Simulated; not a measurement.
# Ga2SbAs: vibrations against volume, part 3 of 4

Aim: for Ga2SbAs, find the equilibrium cell, tighten the relaxation for response calculations and follow the modes with volume.

DFT PBEsol, scalar-relativistic, plane waves, PAW. The steps go on from the part before. This is a trial structure built by rule; it need not be a known or stable form of this composition.

**5. Relaxing to 0.001 eV/Å, with the smearing for a metal**

Response functions are second derivatives at a minimum, so forces and stress are first brought close to zero on the mesh and occupations that the response runs use.

Input file input.yaml:

```yaml
crystal:
  lattice:
    - [2.0831100439, 1.2026841446, 6.8106649403]
    - [-2.0831100439, 1.2026841446, 6.8106649403]
    - [0.0, -2.4053682891, 6.8106649403]
  atoms:
    - { symbol: Ga, position: [-0.0050560606, -0.0050560606, -0.0050560606] }
    - { symbol: Ga, position: [0.5047480513, 0.5047480513, 0.5047480513] }
    - { symbol: Sb, position: [0.3752636654, 0.3752636654, 0.3752636654] }
    - { symbol: As, position: [0.8750443539, 0.8750443539, 0.8750443539] }
basis:
  ecutwfc: 420
kpoints:
  mp_grid: { grid: [12, 12, 12] }
hamiltonian:
  xc: pbesol
scf:
  occupations: { method: fermi_dirac, width: 0.15 }
output:
  forces: true
  stress: true
  eigenvalues: true
relax:
  adjacent_minimum: "off"
  f_tol: 0.001
  max_steps: 60
  cell: { stress_tol: 0.01 }
```

The run is started by

```bash
$ dft run input.yaml --threads 2 --pin off --max-ram 6144MiB --backend cpu --events-out ev --progress --plain --runs-dir out
```

Output:

```text
Warning: RAYON_NUM_THREADS=2 ignored (pool sized by the plan → 2); use --threads N
basis.fft_grid_basis auto: the FFT boxes are laid along the combinations [[1, 0, -1], [0, 1, -1], [0, 0, 1]] of the cell's own vectors, 4.166, 4.166 and 7.223 Å long. The dense box has 30×30×50 points. Along the cell's own vectors, as sized, it would have 50×50×50, 2.78 times as many. Of the 6 symmetry operations that the crystal satisfies within crystal.symmetry.tolerance (time reversal apart; of a slab, those that keep its plane) the dense box along the cell's own vectors carries 6, and the one as laid loses 4 of those. basis.fft_grid_basis: typed keeps the cell's own vectors: state it where this run's energies or levels are differenced outside the engine with another run's, or held beside a run that keeps those vectors.
band count auto-derived: 35 (N_el = 56.0; filled up to band 28; 34 by the electrons, moments and atoms)
[... 8 set-up lines as earlier in the session ...]
Crystal: 4 atoms, lattice volume = 102.378 Å³
Basis set: ecut = 420 eV, 1973 PW (Γ), FFT grids on a1−a3, a2−a3, a3, exchange–correlation on 60×60×100 points (8 copies of the dense FFT grid, shifted against one another)
Bands: 35, of which v1, the nominal top of the filled ones, is band 28 counted from 1 (27 counted from 0)
[... 2 set-up lines as earlier in the session ...]
k-points: 189 of 1728 (time reversal used)
[... 13 set-up lines as earlier in the session ...]
SCF iter   1: F=—  HF=-18708.267856 eV  |F-HF|=—  |Δ(HF+E_count)|=         —  Δρ=3.35e-3  dr2=2.43e-2  ethr=1.77e-3  ⟨swp⟩=6.1  Hψ=26496  notcnv=0
preconditioner: auto → Kerker (q_TF=auto, 2.467 Å⁻¹)  [metal: Δε(μ)=0.066 eV  Ē_g=14.520 eV  σ=0.150 eV  W_gap=0.11  n_scr=28 (ndim 8)  ℏωp=22.0 eV  f_vac=0.088  D(μ)=0.16/eV (n_scr^D=0)]
SCF iter   2: F=—  HF=-18708.260242 eV  |F-HF|=—  |Δ(HF+E_count)|=   7.61e-3  Δρ=2.25e-3  dr2=1.09e-2  ethr=4.34e-5  ⟨swp⟩=1.5  Hψ=10525  notcnv=0
SCF iter   3: F=—  HF=-18708.258151 eV  |F-HF|=—  |Δ(HF+E_count)|=   2.09e-3  Δρ=9.70e-4  dr2=1.88e-3  ethr=1.95e-5  ⟨swp⟩=2.0  Hψ=10954  notcnv=0
SCF iter   4: F=—  HF=-18708.257777 eV  |F-HF|=—  |Δ(HF+E_count)|=   3.74e-4  Δρ=4.93e-4  dr2=6.39e-4  ethr=3.35e-6  ⟨swp⟩=2.0  Hψ=11814  notcnv=0
SCF iter   5: F=—  HF=-18708.257805 eV  |F-HF|=—  |Δ(HF+E_count)|=   2.79e-5  Δρ=3.00e-4  dr2=1.76e-4  ethr=1.14e-6  ⟨swp⟩=2.0  Hψ=10000  notcnv=0
SCF iter   6: F=—  HF=-18708.257793 eV  |F-HF|=—  |Δ(HF+E_count)|=   1.13e-5  Δρ=1.21e-4  dr2=3.05e-5  ethr=3.15e-7  ⟨swp⟩=2.0  Hψ=10023  notcnv=0
SCF iter   7: F=—  HF=-18708.257793 eV  |F-HF|=—  |Δ(HF+E_count)|=   2.77e-8  Δρ=5.89e-5  dr2=7.11e-6  ethr=5.45e-8  ⟨swp⟩=2.0  Hψ=11776  notcnv=0
SCF iter   8: F=—  HF=-18708.257791 eV  |F-HF|=—  |Δ(HF+E_count)|=   2.01e-6  Δρ=3.64e-5  dr2=2.67e-6  ethr=1.27e-8  ⟨swp⟩=2.0  Hψ=11911  notcnv=0
SCF iter   9: F=—  HF=-18708.257791 eV  |F-HF|=—  |Δ(HF+E_count)|=   2.85e-7  Δρ=1.33e-5  dr2=6.29e-7  ethr=4.76e-9  ⟨swp⟩=2.0  Hψ=10966  notcnv=0
SCF iter  10: F=—  HF=-18708.257791 eV  |F-HF|=—  |Δ(HF+E_count)|=   9.67e-8  Δρ=1.10e-5  dr2=1.24e-7  ethr=1.12e-9  ⟨swp⟩=2.0  Hψ=10026  notcnv=0
SCF iter  11: F=-18708.257791 eV  HF=-18708.257791 eV  |F-HF|=6.80e-9  |Δ(HF+E_count)|=   9.14e-8  Δρ=3.30e-6  dr2=1.53e-8  ethr=1.79e-10  ⟨swp⟩=5.2  Hψ=22920  notcnv=0
the search or the solves at the SCF's close seem to have found levels that the self-consistency loop had missed (the run counts 1). By its estimate they hold under 1e-12 electrons; where the run keeps them, the occupations were computed again with them
SCF 1 converged in 11 iterations: F = -18708.257791 eV  dr2 = 1.53e-8
relax step   1: F+E_penalty+E_count = -18708.25779096 eV  Δ(F+E_penalty+E_count) = +0.000e0 eV  max|allowed force component| = 2.615e-2 eV/Å  Δτ_max = 0.0000 Å  P = +0.045 GPa  Ω = 102.378 Å³  (11 SCF iters, dr2 threshold 1.00e-7 eV, accepted)
Crystal: 4 atoms, lattice volume = 102.486 Å³
[... 2 set-up lines as earlier in the session ...]
iter 1 solved again at ethr=2.14e-7 eV; its pass at ethr=3.10e-3 eV (dr2=1.20e-4 eV) is discarded
SCF iter   1: F=—  HF=-18708.257868 eV  |F-HF|=—  |Δ(HF+E_count)|=         —  Δρ=3.87e-4  dr2=1.22e-4  ethr=2.14e-7  ⟨swp⟩=2.3  Hψ=29903  notcnv=0
preconditioner: auto → Kerker (q_TF=auto, 2.467 Å⁻¹)  [metal: Δε(μ)=0.042 eV  Ē_g=14.536 eV  σ=0.150 eV  W_gap=0.07  n_scr=28 (ndim 8)  ℏωp=22.0 eV  f_vac=0.073  D(μ)=0.19/eV (n_scr^D=0)]
SCF iter   2: F=—  HF=-18708.257852 eV  |F-HF|=—  |Δ(HF+E_count)|=   1.66e-5  Δρ=2.11e-4  dr2=6.13e-5  ethr=2.14e-7  ⟨swp⟩=1.0  Hψ=6615  notcnv=0
SCF iter   3: F=—  HF=-18708.257839 eV  |F-HF|=—  |Δ(HF+E_count)|=   1.23e-5  Δρ=5.22e-5  dr2=1.29e-5  ethr=1.09e-7  ⟨swp⟩=3.0  Hψ=11633  notcnv=0
SCF iter   4: F=—  HF=-18708.257835 eV  |F-HF|=—  |Δ(HF+E_count)|=   4.02e-6  Δρ=3.91e-5  dr2=4.38e-6  ethr=2.30e-8  ⟨swp⟩=2.0  Hψ=9874  notcnv=0
SCF iter   5: F=—  HF=-18708.257834 eV  |F-HF|=—  |Δ(HF+E_count)|=   1.85e-6  Δρ=1.44e-5  dr2=6.76e-7  ethr=7.83e-9  ⟨swp⟩=2.0  Hψ=10019  notcnv=0
SCF iter   6: F=—  HF=-18708.257834 eV  |F-HF|=—  |Δ(HF+E_count)|=   8.49e-9  Δρ=5.23e-6  dr2=6.07e-8  ethr=1.21e-9  ⟨swp⟩=2.0  Hψ=11918  notcnv=0
SCF iter   7: F=-18708.257833 eV  HF=-18708.257833 eV  |F-HF|=5.41e-9  |Δ(HF+E_count)|=   8.22e-9  Δρ=2.94e-6  dr2=2.16e-8  ethr=7.63e-11  ⟨swp⟩=4.9  Hψ=23752  notcnv=0
SCF 2 converged in 7 iterations: F = -18708.257833 eV  dr2 = 2.16e-8
relax step   2: F+E_penalty+E_count = -18708.25783349 eV  Δ(F+E_penalty+E_count) = -4.253e-5 eV  max|allowed force component| = 1.573e-2 eV/Å  Δτ_max = 0.0046 Å  P = -0.032 GPa  Ω = 102.486 Å³  energy of the carried Pulay correction = -2.181e-5 eV  (7 SCF iters, dr2 threshold 4.27e-8 eV, accepted)
Crystal: 4 atoms, lattice volume = 102.442 Å³
iter 1 solved again at ethr=3.03e-8 eV; its pass at ethr=3.10e-3 eV (dr2=1.70e-5 eV) is discarded
SCF iter   1: F=—  HF=-18708.257891 eV  |F-HF|=—  |Δ(HF+E_count)|=         —  Δρ=1.45e-4  dr2=1.73e-5  ethr=3.03e-8  ⟨swp⟩=2.2  Hψ=29302  notcnv=0
preconditioner: auto → Kerker (q_TF=auto, 2.467 Å⁻¹)  [metal: Δε(μ)=0.042 eV  Ē_g=14.538 eV  σ=0.150 eV  W_gap=0.07  n_scr=28 (ndim 8)  ℏωp=22.0 eV  f_vac=0.073  D(μ)=0.19/eV (n_scr^D=0)]
SCF iter   2: F=—  HF=-18708.257888 eV  |F-HF|=—  |Δ(HF+E_count)|=   2.71e-6  Δρ=7.99e-5  dr2=8.66e-6  ethr=3.03e-8  ⟨swp⟩=1.0  Hψ=6615  notcnv=0
SCF iter   3: F=—  HF=-18708.257887 eV  |F-HF|=—  |Δ(HF+E_count)|=   8.15e-7  Δρ=1.91e-5  dr2=1.75e-6  ethr=1.55e-8  ⟨swp⟩=3.0  Hψ=11574  notcnv=0
SCF iter   4: F=—  HF=-18708.257887 eV  |F-HF|=—  |Δ(HF+E_count)|=   2.58e-7  Δρ=1.36e-5  dr2=5.64e-7  ethr=3.12e-9  ⟨swp⟩=2.0  Hψ=9878  notcnv=0
SCF iter   5: F=—  HF=-18708.257887 eV  |F-HF|=—  |Δ(HF+E_count)|=   2.27e-7  Δρ=5.35e-6  dr2=9.26e-8  ethr=1.01e-9  ⟨swp⟩=2.0  Hψ=10017  notcnv=0
SCF iter   6: F=—  HF=-18708.257887 eV  |F-HF|=—  |Δ(HF+E_count)|=  4.98e-10  Δρ=2.60e-6  dr2=1.52e-8  ethr=2.76e-11  ⟨swp⟩=3.0  Hψ=26384  notcnv=0
SCF iter   7: F=-18708.257887 eV  HF=-18708.257887 eV  |F-HF|=8.00e-10  |Δ(HF+E_count)|=   7.47e-9  Δρ=1.29e-6  dr2=3.94e-9  ethr=2.71e-11  ⟨swp⟩=4.2  Hψ=23335  notcnv=0
SCF 3 converged in 7 iterations: F = -18708.257887 eV  dr2 = 3.94e-9
relax step   3: F+E_penalty+E_count = -18708.25788695 eV  Δ(F+E_penalty+E_count) = -5.346e-5 eV  max|allowed force component| = 6.817e-5 eV/Å  Δτ_max = 0.0017 Å  P = -0.001 GPa  Ω = 102.442 Å³  energy of the carried Pulay correction = -1.308e-5 eV  (7 SCF iters, dr2 threshold 1.55e-8 eV, accepted)
[... 1 set-up line as earlier in the session ...]
iter 1 solved again at ethr=5.52e-7 eV; its pass at ethr=3.10e-3 eV (dr2=3.09e-4 eV) is discarded
SCF iter   1: F=—  HF=-18708.257886 eV  |F-HF|=—  |Δ(HF+E_count)|=         —  Δρ=3.46e-5  dr2=4.23e-8  ethr=5.52e-7  ⟨swp⟩=3.0  Hψ=40791  notcnv=0
eigensolver tolerance schedule: the retry pair's looser diagonalisation over-reported the residual by 7297.91 of it (diagonalisation noise at an unbounded share of the residual, at the tolerance the schedule requests for it); recorded, not acted on — ethr = c·dr2/N_el stays at c = 1.0e-1
preconditioner: auto → Kerker (q_TF=auto, 2.467 Å⁻¹)  [metal: Δε(μ)=0.043 eV  Ē_g=14.538 eV  σ=0.150 eV  W_gap=0.07  n_scr=28 (ndim 8)  ℏωp=22.0 eV  f_vac=0.073  D(μ)=0.19/eV (n_scr^D=0)]
SCF iter   2: F=—  HF=-18708.257896 eV  |F-HF|=—  |Δ(HF+E_count)|=   9.41e-6  Δρ=1.77e-5  dr2=1.54e-8  ethr=7.56e-11  ⟨swp⟩=3.0  Hψ=15332  notcnv=0
SCF iter   3: F=—  HF=-18708.257898 eV  |F-HF|=—  |Δ(HF+E_count)|=   1.96e-6  Δρ=1.02e-5  dr2=5.06e-9  ethr=2.76e-11  ⟨swp⟩=2.0  Hψ=8578  notcnv=0
SCF iter   4: F=—  HF=-18708.257899 eV  |F-HF|=—  |Δ(HF+E_count)|=   1.01e-6  Δρ=1.09e-6  dr2=9.33e-10  ethr=9.04e-12  ⟨swp⟩=1.9  Hψ=7081  notcnv=0
SCF iter   5: F=—  HF=-18708.257899 eV  |F-HF|=—  |Δ(HF+E_count)|=   8.35e-9  Δρ=4.14e-7  dr2=4.00e-10  ethr=1.67e-12  ⟨swp⟩=2.6  Hψ=11028  notcnv=0
SCF iter   6: F=—  HF=-18708.257899 eV  |F-HF|=—  |Δ(HF+E_count)|=  8.29e-10  Δρ=1.64e-7  dr2=8.33e-11  ethr=1.00e-12  ⟨swp⟩=2.0  Hψ=11731  notcnv=0
SCF iter   7: F=—  HF=-18708.257899 eV  |F-HF|=—  |Δ(HF+E_count)|=  2.18e-11  Δρ=6.40e-8  dr2=1.92e-11  ethr=1.00e-12  ⟨swp⟩=2.0  Hψ=7680  notcnv=0
SCF iter   8: F=—  HF=-18708.257899 eV  |F-HF|=—  |Δ(HF+E_count)|=    0.00e0  Δρ=4.50e-8  dr2=7.19e-12  ethr=1.00e-12  ⟨swp⟩=1.0  Hψ=6615  notcnv=0
SCF iter   9: F=—  HF=-18708.257899 eV  |F-HF|=—  |Δ(HF+E_count)|=  7.28e-12  Δρ=3.04e-8  dr2=1.84e-12  ethr=1.00e-12  ⟨swp⟩=1.0  Hψ=6615  notcnv=0
SCF iter  10: F=-18708.257899 eV  HF=-18708.257899 eV  |F-HF|=0.00e0  |Δ(HF+E_count)|=  7.28e-12  Δρ=1.00e-8  dr2=2.35e-13  ethr=1.00e-12  ⟨swp⟩=5.1  Hψ=25848  notcnv=0
SCF 4 converged in 10 iterations: F = -18708.257899 eV  dr2 = 2.35e-13
relax step   4: F+E_penalty+E_count = -18708.25789862 eV  Δ(F+E_penalty+E_count) = -1.167e-5 eV  max|allowed force component| = 6.518e-5 eV/Å  Δτ_max = 0.0000 Å  P = -0.001 GPa  Ω = 102.442 Å³  stress off target by 1.70e-3 GPa  SCF on the basis re-selected at this cell (its energy is not comparable with the rows above)  (10 SCF iters)
basis re-selected at this cell: Δ(F+E_penalty+E_count) = -1.167e-5 eV, ΔP = -0.000 GPa vs the last step (what re-selecting the basis moved, of the pressure what is left beyond the Pulay correction that the steps carried, after the strain that the cell walked since its last selection, with what the two solves' SCF thresholds leave and, on support functions, any second-order correction that the steps lacked; it is no measure of the basis error at this ecutwfc). This SCF's stress stands 1.70e-3 GPa from its target on what of the cell is left free (relax.cell.stress_tol is 1.00e-2 GPa) and its largest allowed force component is 6.52e-5 eV/Å (relax.f_tol is 1.00e-3 eV/Å): within both
SCF converged after 10 iterations
Free energy (F): -18708.257899 eV
Harris-Foulkes:  -18708.257899 eV  (|F-HF|=0.00e0)
Internal energy: -18708.241309 eV  (E = F + TS)
E sigma→0 (E₀):  -18708.249604 eV
Entropy (-TS):   -0.016590 eV (-4.147 meV/atom)
Fermi energy:    8.055901 eV
--- Per-component energies (eV) ---
  E_band       = -583.765054
  E_kinetic    = 542.735271
  E_local      = -7880.222059  (includes V_loc(G=0)·N_el)
  E_nonlocal   = 547.911722
  E_hartree    = 3792.198328
  E_xc         = -352.933170
  E_vxc        = -291.753066  (∫ρ·V_xc dr)
  E_paw        = -10192.291162  (= ΣΔE_a)
  E_vpaw       = -1086.833342  (= ΣTr[D̂ρ^β])
  E_aug_tail   = -0.000218  (compensation charges beyond the density's cutoff)
  E_ewald      = -5168.664261
  E_core_change = 3.024241  (= ΣΔE_core)
  E_smearing   = -0.016590  (= −TS)
  E_closure    = -0.000000  (closes the sum)
  Σ components = -18708.257899   (vs F -18708.257899, Δ=0.00e0)
--- Forces (eV/Å), atoms counted from 1 ---
  atom   1  Ga    -0.00000000    -0.00000000    -0.00006518
  atom   2  Ga    -0.00000000     0.00000000     0.00004211
  atom   3  Sb     0.00000000    -0.00000000    -0.00003774
  atom   4  As     0.00000000     0.00000000     0.00006080
  max |Σ_I F_I| component: 1.63e-8 eV/Å
--- Stress (GPa, compression-positive) ---
       -0.001696       0.000000       0.000000
        0.000000      -0.001696       0.000000
        0.000000       0.000000      -0.000907
  P = ⅓ Tr σ = -0.0014 GPa (-0.014 kbar)
--- Band table (eV; the first three rows and the last of 189) ---
  k-point 0: bands = ["-27.7302", "-27.7302", "-27.7220", "-27.7166", "-27.7166", "-20.6702", "-20.6673", "-20.6673", "-20.6432", "-20.6432", "-7.2896", "-7.2531", "-7.2531", "-7.2041", "-7.2041", "-7.0421", "-7.0016", "-7.0016", "-6.9490", "-6.9490", "-4.4820", "-2.5262", "1.2449", "6.4305", "6.4305", "7.3090", "7.7129", "7.9961", "7.9961", "9.0051", "10.9597", "10.9597", "11.0093", "11.9124", "11.9124"]
  k-point 1: bands = ["-27.7302", "-27.7302", "-27.7220", "-27.7166", "-27.7166", "-20.6699", "-20.6674", "-20.6670", "-20.6433", "-20.6430", "-7.2904", "-7.2540", "-7.2517", "-7.2048", "-7.2040", "-7.0411", "-7.0033", "-7.0003", "-6.9497", "-6.9490", "-4.4181", "-2.4724", "1.2800", "5.6856", "6.3357", "6.8719", "7.5363", "7.7811", "8.3052", "9.6406", "10.8439", "11.2410", "11.3014", "11.7846", "12.1512"]
  k-point 2: bands = ["-27.7302", "-27.7300", "-27.7219", "-27.7167", "-27.7166", "-20.6695", "-20.6675", "-20.6664", "-20.6435", "-20.6423", "-7.2939", "-7.2553", "-7.2481", "-7.2064", "-7.2034", "-7.0391", "-7.0073", "-6.9971", "-6.9516", "-6.9492", "-4.2317", "-2.3181", "1.3604", "4.6869", "5.6458", "6.1039", "7.1215", "7.3204", "9.0904", "10.0807", "10.7264", "11.6688", "11.8864", "12.3500", "12.7873"]
  k-point 188: bands = ["-27.7302", "-27.7302", "-27.7220", "-27.7166", "-27.7166", "-20.6702", "-20.6673", "-20.6673", "-20.6432", "-20.6432", "-7.2887", "-7.2527", "-7.2527", "-7.2038", "-7.2038", "-7.0443", "-7.0022", "-7.0022", "-6.9491", "-6.9491", "-4.1872", "-3.2036", "3.5102", "3.7457", "6.5889", "6.5889", "7.5949", "7.5949", "8.1123", "9.5487", "11.7134", "11.7134", "11.9594", "11.9594", "12.7740"]
--- Relaxed structure (3 steps of the walk, 3 accepted, 1 SCFs on fresh bases) ---
  F+E_penalty+E_count = -18708.25789862 eV   max|allowed force component| = 6.518e-5 eV/Å   (the final SCF, on the basis selected at the relaxed cell)
  cell:  # Å, volume = 102.4424 Å³
    - [2.0835297795450227, 1.2029264791015908, 6.81223691001662]
    - [-2.0835297795450227, 1.2029264791015908, 6.81223691001662]
    - [-3.587271264425012e-20, -2.4058529581531705, 6.812236910025451]
  atoms:
    - { symbol: Ga, position: [-0.005190967204212607, -0.005190967204212607, -0.005190967204212606] }
    - { symbol: Ga, position: [0.5048910832108853, 0.5048910832108853, 0.5048910832108852] }
    - { symbol: Sb, position: [0.37534555582317125, 0.37534555582317125, 0.37534555582317114] }
    - { symbol: As, position: [0.8749543381701558, 0.8749543381701558, 0.8749543381701557] }
```

Run time: 2.7 min. Hardware: 2 threads of Arm Neoverse V2, shared host; peak memory 0.78 GiB.

Step by step:

```csv
step,E - E(step 1) (eV/cell),largest force component (eV/Å),pressure (GPa),volume (Å³)
1,0.0000,0.0261,0.05,102.38
2,0.0000,0.0157,-0.03,102.49
3,-0.0001,0.0001,0.00,102.44
4,-0.0001,0.0001,0.00,102.44
```

Step 1 is the start. Step 4 repeats the geometry before it on a plane-wave basis chosen anew for that cell, so its energy need not be comparable with the rows above.

Lengths and angles in the start's conventional setting:

|  | before | after | change |
| --- | --- | --- | --- |
| a (Å) | 4.166 | 4.167 | 0.0 % |
| b (Å) | 4.166 | 4.167 | 0.0 % |
| c (Å) | 20.432 | 20.437 | 0.0 % |
| volume (Å³/atom) | 25.59 | 25.61 | +0.1 % |
| shortest distance (Å) | 2.450 | 2.449 | 0.0 % |
| space group (0.01 Å) | R3m | R3m | same |

The run keeps the 6 symmetry operations of the start, so it could not have lowered the symmetry.

**6. Phonons at Γ, at rest**

Input file input.yaml:

```yaml
crystal:
  lattice:
    - [2.0835297795, 1.2029264791, 6.81223691]
    - [-2.0835297795, 1.2029264791, 6.81223691]
    - [0.0, -2.4058529582, 6.81223691]
  atoms:
    - { symbol: Ga, position: [-0.0051909672, -0.0051909672, -0.0051909672] }
    - { symbol: Ga, position: [0.5048910832, 0.5048910832, 0.5048910832] }
    - { symbol: Sb, position: [0.3753455558, 0.3753455558, 0.3753455558] }
    - { symbol: As, position: [0.8749543382, 0.8749543382, 0.8749543382] }
basis:
  ecutwfc: 420
kpoints:
  mp_grid: { grid: [12, 12, 12] }
hamiltonian:
  xc: pbesol
scf:
  occupations: { method: fermi_dirac, width: 0.15 }
output:
  eigenvalues: true
phonons:
  method: dfpt
  eigenvectors: true
```

The run is started by

```bash
$ dft run input.yaml --threads 2 --pin off --max-ram 6144MiB --backend cpu --events-out ev --progress --plain --runs-dir out
```

Output:

```text
Warning: RAYON_NUM_THREADS=2 ignored (pool sized by the plan → 2); use --threads N
band count auto-derived: 35 (N_el = 56.0; filled up to band 28; 34 by the electrons, moments and atoms)
[... 8 set-up lines as earlier in the session ...]
Crystal: 4 atoms, lattice volume = 102.442 Å³
Basis set: ecut = 420 eV, 1973 PW (Γ), exchange–correlation on 100×100×100 points (8 copies of the dense FFT grid, shifted against one another)
Bands: 35, of which v1, the nominal top of the filled ones, is band 28 counted from 1 (27 counted from 0)
[... 1 set-up line as earlier in the session ...]
k-points: 476 of 1728 (irreducible under 2 space group operations, time reversal used)
[... 13 set-up lines as earlier in the session ...]
SCF iter   1: F=—  HF=-18708.267964 eV  |F-HF|=—  |Δ(HF+E_count)|=         —  Δρ=3.36e-3  dr2=2.44e-2  ethr=1.77e-3  ⟨swp⟩=6.1  Hψ=66734  notcnv=0
preconditioner: auto → Kerker (q_TF=auto, 2.467 Å⁻¹)  [metal: Δε(μ)=0.064 eV  Ē_g=14.517 eV  σ=0.150 eV  W_gap=0.11  n_scr=28 (ndim 8)  ℏωp=22.0 eV  f_vac=0.088  D(μ)=0.17/eV (n_scr^D=0)]
SCF iter   2: F=—  HF=-18708.260336 eV  |F-HF|=—  |Δ(HF+E_count)|=   7.63e-3  Δρ=2.25e-3  dr2=1.10e-2  ethr=4.36e-5  ⟨swp⟩=1.5  Hψ=25825  notcnv=0
SCF iter   3: F=—  HF=-18708.258232 eV  |F-HF|=—  |Δ(HF+E_count)|=   2.10e-3  Δρ=9.71e-4  dr2=1.87e-3  ethr=1.96e-5  ⟨swp⟩=2.0  Hψ=27580  notcnv=0
SCF iter   4: F=—  HF=-18708.257859 eV  |F-HF|=—  |Δ(HF+E_count)|=   3.74e-4  Δρ=4.92e-4  dr2=6.38e-4  ethr=3.35e-6  ⟨swp⟩=2.0  Hψ=29761  notcnv=0
SCF iter   5: F=—  HF=-18708.257885 eV  |F-HF|=—  |Δ(HF+E_count)|=   2.63e-5  Δρ=3.00e-4  dr2=1.76e-4  ethr=1.14e-6  ⟨swp⟩=2.0  Hψ=25182  notcnv=0
SCF iter   6: F=—  HF=-18708.257874 eV  |F-HF|=—  |Δ(HF+E_count)|=   1.05e-5  Δρ=1.21e-4  dr2=3.02e-5  ethr=3.14e-7  ⟨swp⟩=2.0  Hψ=25235  notcnv=0
SCF iter   7: F=—  HF=-18708.257877 eV  |F-HF|=—  |Δ(HF+E_count)|=   3.09e-6  Δρ=5.79e-5  dr2=6.89e-6  ethr=5.39e-8  ⟨swp⟩=2.0  Hψ=29644  notcnv=0
SCF iter   8: F=—  HF=-18708.257875 eV  |F-HF|=—  |Δ(HF+E_count)|=   2.59e-6  Δρ=3.63e-5  dr2=2.60e-6  ethr=1.23e-8  ⟨swp⟩=2.0  Hψ=29993  notcnv=0
SCF iter   9: F=—  HF=-18708.257899 eV  |F-HF|=—  |Δ(HF+E_count)|=   2.37e-5  Δρ=1.30e-5  dr2=6.15e-7  ethr=4.64e-9  ⟨swp⟩=2.0  Hψ=27610  notcnv=0
SCF iter  10: F=—  HF=-18708.257899 eV  |F-HF|=—  |Δ(HF+E_count)|=   9.37e-8  Δρ=1.06e-5  dr2=1.14e-7  ethr=1.10e-9  ⟨swp⟩=2.0  Hψ=25239  notcnv=0
SCF iter  11: F=—  HF=-18708.257899 eV  |F-HF|=—  |Δ(HF+E_count)|=   8.31e-8  Δρ=3.31e-6  dr2=1.54e-8  ethr=2.04e-10  ⟨swp⟩=2.0  Hψ=25241  notcnv=0
SCF iter  12: F=—  HF=-18708.257899 eV  |F-HF|=—  |Δ(HF+E_count)|=   1.06e-8  Δρ=1.23e-6  dr2=2.68e-9  ethr=2.75e-11  ⟨swp⟩=2.0  Hψ=30192  notcnv=0
SCF iter  13: F=—  HF=-18708.257899 eV  |F-HF|=—  |Δ(HF+E_count)|=   3.17e-9  Δρ=3.94e-7  dr2=2.43e-10  ethr=4.79e-12  ⟨swp⟩=2.0  Hψ=30289  notcnv=0
SCF iter  14: F=—  HF=-18708.257899 eV  |F-HF|=—  |Δ(HF+E_count)|=  2.29e-10  Δρ=1.57e-7  dr2=2.85e-11  ethr=1.00e-12  ⟨swp⟩=2.0  Hψ=19485  notcnv=0
SCF iter  15: F=-18708.257899 eV  HF=-18708.257899 eV  |F-HF|=7.28e-12  |Δ(HF+E_count)|=  1.82e-11  Δρ=5.55e-8  dr2=5.59e-12  ethr=1.00e-12  ⟨swp⟩=6.0  Hψ=74322  notcnv=0
the search or the solves at the SCF's close seem to have found levels that the self-consistency loop had missed (the run counts 4). By its estimate they hold under 1e-12 electrons; where the run keeps them, the occupations were computed again with them
SCF 1 converged in 15 iterations: F = -18708.257899 eV  dr2 = 5.59e-12
DFPT response loops at Γ: preconditioner auto → Kerker (q_TF=auto, 2.467 Å⁻¹) (partly filled bands, converged f_vac=0.072); β = 1.00, the filter's whole step (`scf.mixing.beta` (0.50) is not read by the response loops under this deck's `scf.mixing.preconditioner`; to damp them name `kerker` or `kerker_dos`, under which they read `scf.mixing.beta`, and type it under 1.00, their step now; both keys bind the ground state too); Broyden in place of MSR1
the response loops of the zone centre start from zero, take more passes and end by a threshold: the memory limit or budget leaves too little room for the subspace of the ground state's own states beside the solves, or none could be made (phonons.method)
```

Run time: 16 min. Hardware: 2 threads of Arm Neoverse V2, shared host.

Time ran out before the run ended; nothing from it is used below.

(Part 3 of 4 ends here.)
